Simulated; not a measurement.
## Molecular dynamics of Mg12ClO12

Input file:

```yaml
crystal:
  lattice:
    - [6.008003, 0.0, 0.0]
    - [3.004002, 5.203084, 0.0]
    - [0.0, 0.0, 19.131893]
  atoms:
    - { symbol: Mg, position: [0.0, 0.0, 0.0522687] }
    - { symbol: O, position: [0.3333333, 0.8333333, 0.11637] }
    - { symbol: Mg, position: [0.0, 0.5, 0.0522687] }
    - { symbol: O, position: [0.3333333, 0.3333333, 0.11637] }
    - { symbol: Mg, position: [0.5, 0.0, 0.0522687] }
    - { symbol: O, position: [0.8333333, 0.8333333, 0.11637] }
    - { symbol: Mg, position: [0.5, 0.5, 0.0522687] }
    - { symbol: O, position: [0.8333333, 0.3333333, 0.11637] }
    - { symbol: Mg, position: [0.658346, 0.67079558, 0.19072969] }
    - { symbol: O, position: [0.99999071, 0.49996645, 0.24122622] }
    - { symbol: Mg, position: [0.66665535, 0.1666441, 0.18443467] }
    - { symbol: O, position: [0.98588987, 0.00701539, 0.24192678], spin: -0.07 }
    - { symbol: Mg, position: [0.17081261, 0.6707943, 0.19073016] }
    - { symbol: O, position: [0.50703477, 0.48588259, 0.24193015], spin: -0.07 }
    - { symbol: Mg, position: [0.17081515, 0.15832093, 0.19073391] }
    - { symbol: O, position: [0.50704612, 1.00701781, 0.24192367], spin: -0.07 }
    - { symbol: Mg, position: [0.32977731, 0.33504188, 0.31127322] }
    - { symbol: O, position: [0.66664332, 0.16659518, 0.36602439] }
    - { symbol: Mg, position: [0.33335549, 0.83321182, 0.3918316] }
    - { symbol: O, position: [0.68575855, 0.65704396, 0.36601937], spin: -0.49 }
    - { symbol: Mg, position: [0.83506967, 0.33503863, 0.31127741] }
    - { symbol: O, position: [0.15713317, 0.18561758, 0.36599857], spin: -0.49 }
    - { symbol: Mg, position: [0.83507771, 0.8297432, 0.31127294] }
    - { symbol: O, position: [0.1571005, 0.65706044, 0.36601767], spin: -0.49 }
    - { symbol: Cl, position: [0.66655342, 0.16664511, 0.45342518] }
magnetization:
  spin_polarized: true
basis:
  ecutwfc: 420.0
kpoints:
  mp_grid: { grid: [2, 2, 1] }
hamiltonian:
  xc: pbe
  dispersion: d3bj
  pseudopotentials: { kind: paw, paw: { folder: soft_1 } }
scf:
  occupations: { method: fermi_dirac, width: 0.02 }
  lower_state_search: "off"
md:
  timestep: 1
  n_steps: 130
  ensemble: nvt_nose_hoover
  temperature: 500.0
  initial_velocities: maxwell_boltzmann
  seed: 705828
  nose_hoover: { tau: 200.0, chain_length: 5 }
  constraints: [{ sites: [0, 1, 2, 3, 4, 5, 6, 7] }]
```

Command:

```bash
$ dft run input.yaml --threads 4 --pin off --max-ram 10240MiB --backend cpu --events-out ev --progress --plain --runs-dir out
```

It starts from a relaxed structure.

Output, in part (step lines):

```
md step     0: t =     0.00 fs  T =   500.0 K  F+E_penalty+E_count = -30996.81947441 eV  E_kin = 1.098710 eV  conserved = -30995.72076441 eV  (28 SCF iters)
md step     1: t =     1.00 fs  T =   496.2 K  F+E_penalty+E_count = -30996.81106923 eV  E_kin = 1.090332 eV  conserved = -30995.72073761 eV  (16 SCF iters)
md step     2: t =     2.00 fs  T =   484.9 K  F+E_penalty+E_count = -30996.78616409 eV  E_kin = 1.065493 eV  conserved = -30995.72067176 eV  (15 SCF iters)
md step     3: t =     3.00 fs  T =   466.6 K  F+E_penalty+E_count = -30996.74583067 eV  E_kin = 1.025266 eV  conserved = -30995.72056792 eV  (15 SCF iters)
md step     4: t =     4.00 fs  T =   442.0 K  F+E_penalty+E_count = -30996.69175943 eV  E_kin = 0.971338 eV  conserved = -30995.72042935 eV  (15 SCF iters)
md step     5: t =     5.00 fs  T =   412.3 K  F+E_penalty+E_count = -30996.62620239 eV  E_kin = 0.905961 eV  conserved = -30995.72026058 eV  (15 SCF iters)
md step     6: t =     6.00 fs  T =   378.6 K  F+E_penalty+E_count = -30996.55189011 eV  E_kin = 0.831858 eV  conserved = -30995.72006808 eV  (14 SCF iters)
md step     7: t =     7.00 fs  T =   342.3 K  F+E_penalty+E_count = -30996.47192151 eV  E_kin = 0.752123 eV  conserved = -30995.71986057 eV  (13 SCF iters)
[... lines left out ...]
md step   130: t =   130.00 fs  T =   252.3 K  F+E_penalty+E_count = -30996.15439677 eV  E_kin = 0.554443 eV  conserved = -30995.71947684 eV  (13 SCF iters)
```

The steps, from the saved trajectory:

```tsv
time (fs)	T (K)	potential energy less start (eV)	conserved less start (meV/atom)
0	500	0.000	0.00
4	442	0.128	0.01
8	305	0.430	0.04
12	175	0.717	0.07
16	126	0.825	0.07
20	163	0.742	0.05
24	234	0.587	0.03
28	278	0.492	0.03
32	273	0.505	0.03
36	236	0.589	0.04
40	199	0.671	0.05
44	189	0.696	0.05
48	207	0.657	0.05
52	241	0.586	0.04
56	270	0.524	0.04
60	279	0.508	0.03
64	263	0.548	0.04
68	237	0.609	0.05
72	230	0.627	0.06
76	258	0.570	0.05
80	304	0.474	0.04
84	334	0.413	0.03
88	326	0.437	0.03
92	287	0.531	0.04
96	240	0.638	0.05
100	212	0.704	0.05
104	213	0.706	0.05
108	239	0.655	0.05
112	272	0.589	0.04
116	292	0.551	0.04
120	292	0.560	0.04
124	275	0.604	0.04
128	257	0.651	0.05
```

The run went to its last step. The conserved energy stayed within 0.077 meV per atom of its start (net change 0.051 meV per atom), so the integration is sound. The mean temperature of the second half is 47 % below the set value. A run of 0.13 ps of so small a system gives no equilibrium averages. Limits of this set-up: coarse k mesh, thin slab, slab without dipole correction, a typed lattice constant that wasn't relaxed here.

Mean squared displacements from the first frame to the last: Mg 0.01 Å², O 0.01 Å², Cl 0.04 Å².

Last frame:

```xyz
25
Lattice="6.0080 0.0000 0.0000 3.0040 5.2031 0.0000 0.0000 0.0000 19.1319" Properties=species:S:1:pos:R:3
Mg 0.000 0.000 1.000
O 4.506 4.336 2.226
Mg 1.502 2.602 1.000
O 3.004 1.734 2.226
Mg 3.004 0.000 1.000
O 7.510 4.336 2.226
Mg 4.506 2.602 1.000
O 6.008 1.734 2.226
Mg 5.936 3.485 3.650
O 7.479 2.633 4.591
Mg 4.481 0.902 3.550
O 6.011 0.023 4.697
Mg 2.976 3.418 3.619
O 4.366 2.570 4.545
Mg 1.463 0.792 3.737
O 5.945 5.245 4.688
Mg 2.998 1.770 5.961
O 4.521 0.897 7.066
Mg 4.387 4.324 7.463
O 6.069 3.432 7.139
Mg 5.940 1.793 5.930
O 1.541 0.902 6.893
Mg 7.536 4.330 6.069
O 2.821 3.316 7.194
Cl 4.606 1.013 8.746
```

The run took 29 min on 4 threads of Arm Neoverse V1, on a shared host, peak memory 1.6 GiB.
